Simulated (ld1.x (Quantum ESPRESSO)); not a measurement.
# Pd: generating and testing an ultrasoft potential, part 2 of 2

Task: generate the file, and judge it by its errors in other configurations, its logarithmic derivatives, its ghosts and its cutoff.

ld1.x (Quantum ESPRESSO) 7.5; PBEsol, scalar-relativistic. Step numbers count through all parts.

### 3 Testing the new file in other configurations

Pd.test.in

```
 &input
   title='Pd', zed=46., rel=1, dft='PBESOL', iswitch=2,
   config='[Kr] 4d8 5s0 5p0'
 /
 &test
   file_pseudo='Pd.UPF', nconf=8,
   configts(1)='4s2 4p6 4d8 5s0 5p0',
   configts(2)='4s2 4p6 4d10 5s0 5p0',
   configts(3)='4s2 4p6 4d9 5s0 5p0',
   configts(4)='4s2 4p6 4d7 5s0 5p0',
   configts(5)='4s2 4p6 4d9 5s1 5p0',
   configts(6)='4s2 4p6 4d8 5s1 5p0',
   configts(7)='4s2 4p5 4d10 5s0 5p0',
   configts(8)='4s2 4p6 4d9 5s0 5p1'
 /
```

Run with:

```bash
ld1.x < Pd.test.in > Pd.test.out
```

Pd.test.out, the pseudopotential blocks, each with the warnings that came before it:

```text
     Warning: convergence not achieved
     ---------------------- Testing the pseudopotential ----------------------

     Pd
     scalar relativistic calculation

     atomic number is 46.00   valence charge is 18.00
     dft =PBESOL   lsd =0 sic =0 latt =0  beta=0.20 tr2=1.0E-14
     mesh =1235 r(mesh) =  99.12271 xmin = -7.00 dx = 0.01250

     n l     nl             e AE (Ry)        e PS (Ry)    De AE-PS (Ry)
     1 0     4S   1( 2.00)       -8.11313       -8.11313       -0.00000
     2 1     4P   1( 6.00)       -5.58812       -5.58812       -0.00000
     3 2     4D   1( 8.00)       -2.00795       -2.00796        0.00001
     2 0     5S   1( 0.00)       -1.48215       -1.48214       -0.00001
     3 1     5P   1( 0.00)       -1.02340       -1.02339       -0.00001

     eps = 2.4E-12  iter =201

     Etot =  -10084.666889 Ry,   -5042.333444 Ha, -137208.882938 eV
     Etotps =  -253.172420 Ry,    -126.586210 Ha,   -3444.586249 eV

     Ekin =      91.283775 Ry,      45.641887 Ha,    1241.979023 eV
     Encl =    -519.890798 Ry,    -259.945399 Ha,   -7073.474658 eV
     Ehrt =     194.577234 Ry,      97.288617 Ha,    2647.358138 eV
     Ecxc =     -23.393323 Ry,     -11.696662 Ha,    -318.282375 eV
     Epseu=       4.250693 Ry,       2.125346 Ha,      57.833623 eV

     ---------------------- End of pseudopotential test ----------------------

     Warning: convergence not achieved
     ---------------------- Testing the pseudopotential ----------------------

     Pd
     scalar relativistic calculation

     atomic number is 46.00   valence charge is 18.00
     dft =PBESOL   lsd =0 sic =0 latt =0  beta=0.20 tr2=1.0E-14
     mesh =1235 r(mesh) =  99.12271 xmin = -7.00 dx = 0.01250

     n l     nl             e AE (Ry)        e PS (Ry)    De AE-PS (Ry)
     1 0     4S   1( 2.00)       -6.26556       -6.26715        0.00159
     2 1     4P   1( 6.00)       -3.75875       -3.75929        0.00053
     3 2     4D   1(10.00)       -0.29767       -0.29765       -0.00002
     2 0     5S   1( 0.00)       -0.24226       -0.24210       -0.00017
     3 1     5P   1( 0.00)       -0.01718       -0.01712       -0.00006

     eps = 3.7E-12  iter =201

     Etot =  -10086.867267 Ry,   -5043.433634 Ha, -137238.820611 eV
     Etotps =  -255.373149 Ry,    -127.686574 Ha,   -3474.528692 eV
     dEtot_ae =      -2.200378 Ry
     dEtot_ps =      -2.200729 Ry,   Delta E=       0.000351 Ry

     Ekin =      93.439541 Ry,      46.719771 Ha,    1271.309721 eV
     Encl =    -553.499423 Ry,    -276.749712 Ha,   -7530.743298 eV
     Ehrt =     225.044498 Ry,     112.522249 Ha,    3061.886380 eV
     Ecxc =     -25.004831 Ry,     -12.502415 Ha,    -340.208056 eV
     Epseu=       4.647067 Ry,       2.323533 Ha,      63.226561 eV

     ---------------------- End of pseudopotential test ----------------------

     Warning: convergence not achieved
     ---------------------- Testing the pseudopotential ----------------------

     Pd
     scalar relativistic calculation

     atomic number is 46.00   valence charge is 18.00
     dft =PBESOL   lsd =0 sic =0 latt =0  beta=0.20 tr2=1.0E-14
     mesh =1235 r(mesh) =  99.12271 xmin = -7.00 dx = 0.01250

     n l     nl             e AE (Ry)        e PS (Ry)    De AE-PS (Ry)
     1 0     4S   1( 2.00)       -7.09972       -7.10099        0.00127
     2 1     4P   1( 6.00)       -4.58699       -4.58769        0.00070
     3 2     4D   1( 9.00)       -1.07438       -1.07457        0.00019
     2 0     5S   1( 0.00)       -0.80812       -0.80800       -0.00012
     3 1     5P   1( 0.00)       -0.45059       -0.45042       -0.00017

     eps = 2.2E-12  iter =201

     Etot =  -10086.196958 Ry,   -5043.098479 Ha, -137229.700583 eV
     Etotps =  -254.702750 Ry,    -127.351375 Ha,   -3465.407458 eV
     dEtot_ae =      -1.530069 Ry
     dEtot_ps =      -1.530331 Ry,   Delta E=       0.000262 Ry

     Ekin =      92.643898 Ry,      46.321949 Ha,    1260.484444 eV
     Encl =    -538.396499 Ry,    -269.198250 Ha,   -7325.257546 eV
     Ehrt =     210.820003 Ry,     105.410001 Ha,    2868.352263 eV
     Ecxc =     -24.313697 Ry,     -12.156848 Ha,    -330.804699 eV
     Epseu=       4.543545 Ry,       2.271773 Ha,      61.818080 eV

     ---------------------- End of pseudopotential test ----------------------

     Warning: convergence not achieved
     ---------------------- Testing the pseudopotential ----------------------

     Pd
     scalar relativistic calculation

     atomic number is 46.00   valence charge is 18.00
     dft =PBESOL   lsd =0 sic =0 latt =0  beta=0.20 tr2=1.0E-14
     mesh =1235 r(mesh) =  99.12271 xmin = -7.00 dx = 0.01250

     n l     nl             e AE (Ry)        e PS (Ry)    De AE-PS (Ry)
     1 0     4S   1( 2.00)       -9.25843       -9.25556       -0.00287
     2 1     4P   1( 6.00)       -6.71540       -6.71306       -0.00233
     3 2     4D   1( 7.00)       -3.05915       -3.05773       -0.00142
     2 0     5S   1( 0.00)       -2.23851       -2.23846       -0.00006
     3 1     5P   1( 0.00)       -1.69051       -1.69061        0.00011

     eps = 1.5E-12  iter =201

     Etot =  -10082.142347 Ry,   -5041.071174 Ha, -137174.534798 eV
     Etotps =  -250.648185 Ry,    -125.324093 Ha,   -3410.242293 eV
     dEtot_ae =       2.524542 Ry
     dEtot_ps =       2.524234 Ry,   Delta E=       0.000308 Ry

     Ekin =      89.454295 Ry,      44.727147 Ha,    1217.087682 eV
     Encl =    -498.818727 Ry,    -249.409364 Ha,   -6786.774529 eV
     Ehrt =     177.332126 Ry,      88.666063 Ha,    2412.726481 eV
     Ecxc =     -22.302226 Ry,     -11.151113 Ha,    -303.437246 eV
     Epseu=       3.686348 Ry,       1.843174 Ha,      50.155319 eV

     ---------------------- End of pseudopotential test ----------------------

     Warning: convergence not achieved
     ---------------------- Testing the pseudopotential ----------------------

     Pd
     scalar relativistic calculation

     atomic number is 46.00   valence charge is 18.00
     dft =PBESOL   lsd =0 sic =0 latt =0  beta=0.20 tr2=1.0E-14
     mesh =1235 r(mesh) =  99.12271 xmin = -7.00 dx = 0.01250

     n l     nl             e AE (Ry)        e PS (Ry)    De AE-PS (Ry)
     1 0     4S   1( 2.00)       -6.51517       -6.51463       -0.00053
     2 1     4P   1( 6.00)       -3.99984       -3.99988        0.00004
     3 2     4D   1( 9.00)       -0.49231       -0.49249        0.00019
     2 0     5S   1( 1.00)       -0.32157       -0.32138       -0.00019
     3 1     5P   1( 0.00)       -0.05368       -0.05372        0.00004

     eps = 1.5E-13  iter =201

     Etot =  -10086.756224 Ry,   -5043.378112 Ha, -137237.309789 eV
     Etotps =  -255.261947 Ry,    -127.630973 Ha,   -3473.015711 eV
     dEtot_ae =      -2.089335 Ry
     dEtot_ps =      -2.089527 Ry,   Delta E=       0.000192 Ry

     Ekin =      92.980499 Ry,      46.490249 Ha,    1265.064133 eV
     Encl =    -548.907707 Ry,    -274.453854 Ha,   -7468.269820 eV
     Ehrt =     221.098001 Ry,     110.549000 Ha,    3008.191550 eV
     Ecxc =     -24.621190 Ry,     -12.310595 Ha,    -334.988359 eV
     Epseu=       4.188451 Ry,       2.094226 Ha,      56.986786 eV

     ---------------------- End of pseudopotential test ----------------------

     Warning: convergence not achieved
     ---------------------- Testing the pseudopotential ----------------------

     Pd
     scalar relativistic calculation

     atomic number is 46.00   valence charge is 18.00
     dft =PBESOL   lsd =0 sic =0 latt =0  beta=0.20 tr2=1.0E-14
     mesh =1235 r(mesh) =  99.12271 xmin = -7.00 dx = 0.01250

     n l     nl             e AE (Ry)        e PS (Ry)    De AE-PS (Ry)
     1 0     4S   1( 2.00)       -7.41442       -7.41197       -0.00245
     2 1     4P   1( 6.00)       -4.88880       -4.88802       -0.00078
     3 2     4D   1( 8.00)       -1.32192       -1.32197        0.00004
     2 0     5S   1( 1.00)       -0.91729       -0.91699       -0.00030
     3 1     5P   1( 0.00)       -0.52642       -0.52678        0.00036

     eps = 6.3E-13  iter =201

     Etot =  -10085.862976 Ry,   -5042.931488 Ha, -137225.156527 eV
     Etotps =  -254.368511 Ry,    -127.184256 Ha,   -3460.859907 eV
     dEtot_ae =      -1.196087 Ry
     dEtot_ps =      -1.196092 Ry,   Delta E=       0.000005 Ry

     Ekin =      92.105867 Ry,      46.052933 Ha,    1253.164156 eV
     Encl =    -532.541783 Ry,    -266.270892 Ha,   -7245.600075 eV
     Ehrt =     206.079661 Ry,     103.039830 Ha,    2803.856620 eV
     Ecxc =     -23.796309 Ry,     -11.898154 Ha,    -323.765275 eV
     Epseu=       3.784053 Ry,       1.892027 Ha,      51.484667 eV

     ---------------------- End of pseudopotential test ----------------------

     ---------------------- Testing the pseudopotential ----------------------

     Pd
     scalar relativistic calculation

     atomic number is 46.00   valence charge is 18.00
     dft =PBESOL   lsd =0 sic =0 latt =0  beta=0.20 tr2=1.0E-14
     mesh =1235 r(mesh) =  99.12271 xmin = -7.00 dx = 0.01250

     n l     nl             e AE (Ry)        e PS (Ry)    De AE-PS (Ry)
     1 0     4S   1( 2.00)       -7.20534       -7.20338       -0.00195
     2 1     4P   1( 5.00)       -4.68098       -4.67739       -0.00359
     3 2     4D   1(10.00)       -1.13428       -1.13421       -0.00007
     2 0     5S   1( 0.00)       -0.81646       -0.81706        0.00061
     3 1     5P   1( 0.00)       -0.45323       -0.45219       -0.00104

     eps = 5.1E-15  iter =151

     Etot =  -10082.669565 Ry,   -5041.334783 Ha, -137181.707968 eV
     Etotps =  -251.174501 Ry,    -125.587251 Ha,   -3417.403183 eV
     dEtot_ae =       1.997323 Ry
     dEtot_ps =       1.997918 Ry,   Delta E=      -0.000595 Ry

     Ekin =      97.788620 Ry,      48.894310 Ha,    1330.481955 eV
     Encl =    -536.087666 Ry,    -268.043833 Ha,   -7293.844268 eV
     Ehrt =     209.500074 Ry,     104.750037 Ha,    2850.393717 eV
     Ecxc =     -24.131730 Ry,     -12.065865 Ha,    -328.328918 eV
     Epseu=       1.756201 Ry,       0.878100 Ha,      23.894331 eV

     ---------------------- End of pseudopotential test ----------------------

     Warning: convergence not achieved
     ---------------------- Testing the pseudopotential ----------------------

     Pd
     scalar relativistic calculation

     atomic number is 46.00   valence charge is 18.00
     dft =PBESOL   lsd =0 sic =0 latt =0  beta=0.20 tr2=1.0E-14
     mesh =1235 r(mesh) =  99.12271 xmin = -7.00 dx = 0.01250

     n l     nl             e AE (Ry)        e PS (Ry)    De AE-PS (Ry)
     1 0     4S   1( 2.00)       -6.65437       -6.65673        0.00237
     2 1     4P   1( 6.00)       -4.14030       -4.14154        0.00124
     3 2     4D   1( 9.00)       -0.62861       -0.62878        0.00017
     2 0     5S   1( 0.00)       -0.41463       -0.41467        0.00005
     3 1     5P   1( 1.00)       -0.12427       -0.12425       -0.00002

     eps = 3.2E-12  iter =201

     Etot =  -10086.476891 Ry,   -5043.238446 Ha, -137233.509276 eV
     Etotps =  -254.982658 Ry,    -127.491329 Ha,   -3469.215802 eV
     dEtot_ae =      -1.810002 Ry
     dEtot_ps =      -1.810239 Ry,   Delta E=       0.000236 Ry

     Ekin =      93.556165 Ry,      46.778082 Ha,    1272.896471 eV
     Encl =    -546.295874 Ry,    -273.147937 Ha,   -7432.734011 eV
     Ehrt =     218.617825 Ry,     109.308912 Ha,    2974.447034 eV
     Ecxc =     -24.516753 Ry,     -12.258377 Ha,    -333.567423 eV
     Epseu=       3.655979 Ry,       1.827989 Ha,      49.742128 eV

     ---------------------- End of pseudopotential test ----------------------
```

Excitation and ionisation energies from 4s2 4p6 4d8 5s0 5p0, with the error of the potential. A star marks tests that logged a warning.

```csv
valence configuration,charge,ΔE all-electron (eV),error AE − PS (meV)
4s2 4p6 4d10 5s0 5p0 *,0,-29.938,+4.8
4s2 4p6 4d9 5s0 5p0 *,+1,-20.818,+3.6
4s2 4p6 4d7 5s0 5p0 *,+3,34.348,+4.2
4s2 4p6 4d9 5s1 5p0 *,0,-28.427,+2.6
4s2 4p6 4d8 5s1 5p0 *,+1,-16.274,+0.1
4s2 4p5 4d10 5s0 5p0,+1,27.175,-8.1
4s2 4p6 4d9 5s0 5p1 *,0,-24.626,+3.2
```

### 4 Logarithmic derivatives

Taken from the files of the generation run. The phase is arctan(r·u′/u) with u = r·R, unwrapped, with energies in Ry. A pole is an energy at which the radial function vanishes at the test radius. The pseudo phase is shifted by a multiple of π to meet the all-electron one at the reference energy. Levels narrower than the energy grid can be missing from the poles. Left out: s, p, where the overlap operator is not positive , so their phases aren't trusted. The last column is the largest difference on the grid between −1 and +1 Ry.

| channel | radius (bohr) | reference (Ry) | poles AE | poles PS | window around the reference with phases within 0.05 rad (Ry) | largest difference near zero (rad) |
| --- | --- | --- | --- | --- | --- | --- |
| d | 1.85 | -2.01 | -0.76 | -0.76 | the whole range | 0.000 |

Phases (rad) along the scan:

```
E (Ry)    d AE    d PS
-10.00   1.381   1.381
 -9.52   1.375   1.375
 -9.04   1.368   1.368
 -8.56   1.360   1.360
 -8.08   1.351   1.351
 -7.60   1.342   1.342
 -7.12   1.330   1.330
 -6.64   1.317   1.317
 -6.16   1.300   1.300
 -5.68   1.280   1.280
 -5.20   1.254   1.254
 -4.72   1.219   1.219
 -4.24   1.168   1.168
 -3.76   1.087   1.087
 -3.28   0.933   0.933
 -2.80   0.550   0.549
 -2.32  -0.438  -0.438
 -1.84  -1.168  -1.168
 -1.36  -1.427  -1.427
 -0.88  -1.550  -1.550
 -0.40  -1.625  -1.625
  0.08  -1.680  -1.680
  0.56  -1.726  -1.726
  1.04  -1.770  -1.771
  1.52  -1.817  -1.817
  2.00  -1.869  -1.870
  2.48  -1.935  -1.935
  2.96  -2.022  -2.023
  3.44  -2.150  -2.152
  3.92  -2.353  -2.358
  4.40  -2.698  -2.707
  4.88  -3.216  -3.229
```

### 5 Plane-wave convergence, by spherical Bessel functions

This step uses the generator's waves and projectors in a separate script. Basis: spherical Bessel functions vanishing at 20 bohr, q² up to the cutoff; potential fixed at the reference.

No cutoffs are read. The overlap operator is not positive in s, p (lowest eigenvalue -0.264), so the test is not defined there. The ghost test is not conclusive.

### 6 What came out

This closing draws on all 2 parts.

| quantity | value |
| --- | --- |
| cutoffs | not determined |
| bound ghosts | not determined |
| largest test error (AE − PS) | -8.1 meV, for 4s2 4p5 4d10 5s0 5p0 |
| largest phase difference near zero energy, channels read | 0.000 rad |
| lowest eigenvalue of the overlap (Bessel basis) | -0.264 (s) |
| density cutoff estimated by the generator | 479 Ry |

What this shows: The overlap operator is not positive definite in s, p, so a plane-wave run would break down once the basis is large enough. The worst unpolarised test, 4s2 4p5 4d10 5s0 5p0, is off by 8.1 meV on 27.2 eV; by total energies transferability rates as good. No cutoffs are read. Ghosts could not be judged. Near zero energy the phases of the channels with partial waves that could be evaluated agree within 0.001 rad.

The run behind this took 4.9 s on one thread of Arm Neoverse V1. The machine was shared with other jobs, which can slow a run.
